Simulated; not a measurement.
Working through a polarisability from point charges of CHAlFN, SMILES N#[C][AlH][F]

Program: the Python package of the program (0.2.0).

The script reads `chalfn.xyz`:
```text
5

N     2.07770   -1.03170    0.90010
C     1.04870   -0.52240    0.47950
Al   -0.61910    0.26570   -0.21780
F    -0.92180    0.12170   -1.95450
H    -1.53560    1.09310    0.75130
```

The cells in order, each with its output:

```python
import dft as az
import numpy as np

geometry = az.Crystal.molecule_from_extxyz("chalfn.xyz")
```

```python
setup = geometry.calculation()
setup = setup.basis(gaussian="def2-SVPD")
setup = setup.functional("b3lyp")
setup = setup.forces()
# charges +q and -q at -R and +R make a nearly even field 2 k q / R^2 at the centre
centre = np.mean([site.position_ang for site in geometry.cartesian_sites], axis=0)
field = 2 * 14.399645 * 2.0 / 40.0 ** 2


def dipole(axis, sign):
    arm = 40.0 * np.eye(3)[axis]
    pair = [{"charge": sign * 2.0, "position_ang": (centre - arm).tolist()}, {"charge": -sign * 2.0, "position_ang": (centre + arm).tolist()}]
    deck = setup.input().set(az.key.basis.gaussian.point_charges, pair)
    return np.array(az.Session.from_dict(deck).plan().execute().report["charge_distribution"]["dipole_moment_e_ang"])


print(f"field {field:.4f} V/A")
alpha = np.array([(dipole(axis, 1) - dipole(axis, -1)) / (2 * field) * 14.399645 for axis in range(3)])
print("polarisability tensor (A^3)")
print(np.array2string(alpha, precision=3, suppress_small=True))
print(f"mean {np.trace(alpha) / 3:.3f} A^3 = {np.trace(alpha) / 3 / 0.14818471:.2f} bohr^3")
```

    field 0.0360 V/A
    polarisability tensor (A^3)
    [[ 7.132 -1.226  0.832]
     [-1.219  5.368 -0.257]
     [ 0.829 -0.257  5.687]]
    mean 6.062 A^3 = 40.91 bohr^3

Caveats:
- The geometry is a force-field or estimated start, not a minimum of this method, and the basis set is short of its limit. The field of two point charges is only nearly even.
- b3lyp holds the VWN-RPA fit, as in Gaussian; the form of ORCA and Turbomole is b3lyp5.
- The whole script took 14 s on 1 thread of Arm Neoverse V2, on a shared host, peak memory 0.23 GiB.
